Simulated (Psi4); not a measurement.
# SnF4 (SMILES [F][Sn]([F])([F])[F]) at MP2/def2-TZVP (density fitting, core potential, density fitting for correlation, sweep point 3)

What is the vertical electron affinity of SnF4 at MP2/def2-TZVP (density fitting, core potential, density fitting for correlation, sweep point 3)? The job is set up through a Python script.

The calculation is run with Psi4 1.11.

## Step 1: The molecule

SnF4: 5 atoms, total charge 0, spin state singlet. SMILES: `[F][Sn]([F])([F])[F]`. The shape is that of a PBE0-D4/def2-TZVP optimisation.

Bond lengths: F1–Sn2 1.876 Å, Sn2–F3 1.876 Å, Sn2–F4 1.876 Å, Sn2–F5 1.876 Å. Angles: F1–Sn2–F3 109.5°, F1–Sn2–F4 109.5°, F1–Sn2–F5 109.5°, F3–Sn2–F4 109.5°, F3–Sn2–F5 109.5°, F4–Sn2–F5 109.5°.

## Step 2: The energy at MP2/def2-TZVP (density fitting, core potential, density fitting for correlation, sweep point 3)

Input file calc.py:

```python
import psi4

psi4.set_memory('1600 MB')
psi4.set_num_threads(1)
psi4.core.set_output_file('run.log', False)

m = psi4.geometry("""
F      0.24623131    -1.64670734     3.13070927
Sn     0.01870829    -0.02777897    -0.01568473
F     -2.42905396     2.53223301     0.14758761
F     -0.90253320    -2.38823588    -2.49595027
F      3.16056694     1.39121637    -0.84508552
units au
symmetry c1
""")

psi4.set_options(dict(basis='def2-TZVP', puream=True, scf_type='df', num_frozen_docc=8))

energy_value, wavefunction = psi4.energy('mp2', return_wfn=True)
print(f'mp2 energy: {energy_value:.10f} Eh')
```

The run is started by

```bash
$ python calc.py
```

run.log (excerpt; [...] marks lines left out):

```text
[...]
    !!!  WARNING: ECP capability is in beta. Please check occupations closely.  !!!
[...]
  Running in c1 symmetry.
[...]
  Nuclear repulsion =  307.301543268567912
[...]
  Multiplicity = 1
[...]
  Nalpha       = 29
  Nbeta        = 29
[...]
    Number of basis functions: 174
[...]
 WARNING: Atomic UHF is not converging! Try casting from a smaller basis or call Rob at CCMST.
   -------------------------
[...]
   @DF-RHF iter   1:  -611.22955650670792   -2.79179e+00   4.31089e-03 DIIS/ADIIS
[...]
   @DF-RHF iter  10:  -611.40346551417258   -3.43334e-11   9.70852e-09 DIIS
[...]
    Orbital Energies [Eh]
    ---------------------
    Doubly Occupied:
       1A    -26.314076     2A    -26.314062     3A    -26.314058
       4A    -26.314050     5A     -5.985104     6A     -4.178765
       7A     -4.178765     8A     -4.178759     9A     -1.610243
      10A     -1.610230    11A     -1.610217    12A     -1.599877
      13A     -1.446087    14A     -1.446080    15A     -1.424259
      16A     -1.424243    17A     -1.424242    18A     -0.790391
      19A     -0.705399    20A     -0.705383    21A     -0.705381
      22A     -0.673129    23A     -0.673118    24A     -0.664100
      25A     -0.664095    26A     -0.664088    27A     -0.653038
      28A     -0.653025    29A     -0.653022
[...]
  @DF-RHF Final Energy:  -611.40346551417258
   => Energetics <=
    Nuclear Repulsion Energy =            307.3015432685679116
    One-Electron Energy =               -1546.2554471532184834
    Two-Electron Energy =                 627.5504383704779912
    Total Energy =                       -611.4034655141725807
[...]
 Multipole Moments:
 ------------------------------------------------------------------------------------
     Multipole            Electronic (a.u.)      Nuclear  (a.u.)        Total (a.u.)
 ------------------------------------------------------------------------------------
 L = 1.  Multiply by 2.5417464519 to convert [e a0] to [Debye]
 Dipole X            :         -0.0015354            0.0012755           -0.0002599
 Dipole Y            :          0.0015024           -0.0012756            0.0002268
 Dipole Z            :         -0.0000080            0.0000000           -0.0000080
 Magnitude           :                                                    0.0003451
[...]
```

On the terminal:

```text
mp2 energy: -612.7161450558 Eh
```

Run time: 5.1 s. Hardware: 1 thread of Intel Xeon Platinum 8375C at 2.90GHz (Ice Lake), shared host; peak memory 0.34 GiB.

## Step 3: The doublet anion, same level

Input file run.py:

```python
import psi4

psi4.set_memory(1600000000)
psi4.set_num_threads(1)
psi4.set_output_file('psi4.out', False)

geom = psi4.geometry("""
-1 2
F      0.24623131    -1.64670734     3.13070927
Sn     0.01870829    -0.02777897    -0.01568473
F     -2.42905396     2.53223301     0.14758761
F     -0.90253320    -2.38823588    -2.49595027
F      3.16056694     1.39121637    -0.84508552
units au
symmetry c1
""")

psi4.set_options({
    'basis': 'def2-TZVP',
    'reference': 'uhf',
    'puream': True,
    'scf_type': 'df',
    'num_frozen_docc': 8,
    'maxiter': 100,
})

energy_value, wavefunction = psi4.energy("mp2", molecule=geom, return_wfn=True)
print(f'total energy {energy_value:.8f} hartree = {energy_value * 27.211386:.5f} eV')
```

The run is started by

```bash
$ python run.py
```

psi4.out (excerpt; [...] marks lines left out):

```text
[...]
    !!!  WARNING: ECP capability is in beta. Please check occupations closely.  !!!
[...]
  Running in c1 symmetry.
[...]
  Nuclear repulsion =  307.301543268567912
[...]
  Multiplicity = 2
[...]
  Nalpha       = 30
  Nbeta        = 29
[...]
    Number of basis functions: 174
[...]
   @DF-UHF iter   1:  -611.17756051312267   -2.73980e+00   4.89669e-03 DIIS/ADIIS
[...]
   @DF-UHF iter  14:  -611.41177419655037   -4.85443e-11   6.56495e-09 DIIS
[...]
   @S^2 Observed:                7.563487385E-01
[...]
    Orbital Energies [Eh]
    ---------------------
    Alpha Occupied:
       1A    -26.059141     2A    -26.059138     3A    -26.059134
       4A    -26.059128     5A     -5.687261     6A     -3.876161
       7A     -3.876161     8A     -3.876157     9A     -1.368092
      10A     -1.368086    11A     -1.368073    12A     -1.364112
      13A     -1.146574    14A     -1.146570    15A     -1.133300
      16A     -1.133290    17A     -1.133290    18A     -0.564966
      19A     -0.478098    20A     -0.478080    21A     -0.478076
      22A     -0.428325    23A     -0.428313    24A     -0.425350
      25A     -0.425341    26A     -0.425339    27A     -0.418739
      28A     -0.418734    29A     -0.418731    30A     -0.031614
    Alpha Virtual:
[...]
  @DF-UHF Final Energy:  -611.41177419655037
   => Energetics <=
    Nuclear Repulsion Energy =            307.3015432685679116
    One-Electron Energy =               -1561.5397414129745357
    Two-Electron Energy =                 642.8264239478562558
    Total Energy =                       -611.4117741965503683
  UHF NO Occupations:
  HONO-2 :   28  A 1.9991171
  HONO-1 :   29  A 1.9991168
  HONO-0 :   30  A 1.0000000
  LUNO+0 :   31  A 0.0008832
  LUNO+1 :   32  A 0.0008829
[...]
 Multipole Moments:
 ------------------------------------------------------------------------------------
     Multipole            Electronic (a.u.)      Nuclear  (a.u.)        Total (a.u.)
 ------------------------------------------------------------------------------------
 L = 1.  Multiply by 2.5417464519 to convert [e a0] to [Debye]
 Dipole X            :         -0.0014116            0.0012755           -0.0001361
 Dipole Y            :          0.0012433           -0.0012756           -0.0000323
 Dipole Z            :         -0.0000411            0.0000000           -0.0000411
 Magnitude           :                                                    0.0001458
[...]
```

The script printed:

```text
total energy -612.75735398 hartree = -16673.97688 eV
```

Run time: 7.2 s. Hardware: 1 thread of Intel Xeon Platinum 8375C at 2.90GHz (Ice Lake), shared host; peak memory 0.34 GiB.

## Step 4: What came out

At MP2/def2-TZVP (density fitting, core potential, density fitting for correlation, sweep point 3), 8 core orbitals frozen:

| quantity | value |
| --- | --- |
| singlet SnF4: total energy | -612.71615 Eh |
| singlet SnF4: HOMO energy (Hartree–Fock orbitals) | -17.77 eV |
| singlet SnF4: LUMO energy (Hartree–Fock orbitals) | 0.36 eV |
| singlet SnF4: HOMO–LUMO gap (Hartree–Fock orbitals) | 18.13 eV |
| singlet SnF4: correlation energy (8 core orbitals frozen) | -1312.7 mEh |
| doublet anion: total energy | -612.75735 Eh |
| doublet anion: HOMO energy (Hartree–Fock orbitals) (highest over α and β) | -0.86 eV |
| doublet anion: LUMO energy (Hartree–Fock orbitals) (lowest over α and β) | 7.20 eV |
| doublet anion: correlation energy (8 core orbitals frozen) | -1345.6 mEh |
| doublet anion: ⟨S²⟩ of the reference determinant | 0.756 |
| vertical electron affinity (to the doublet anion) | 1.121 eV |

At fixed nuclei the extra electron is bound by 1.12 eV (26 kcal/mol). The basis has no diffuse functions, so the error can be as large as this value.
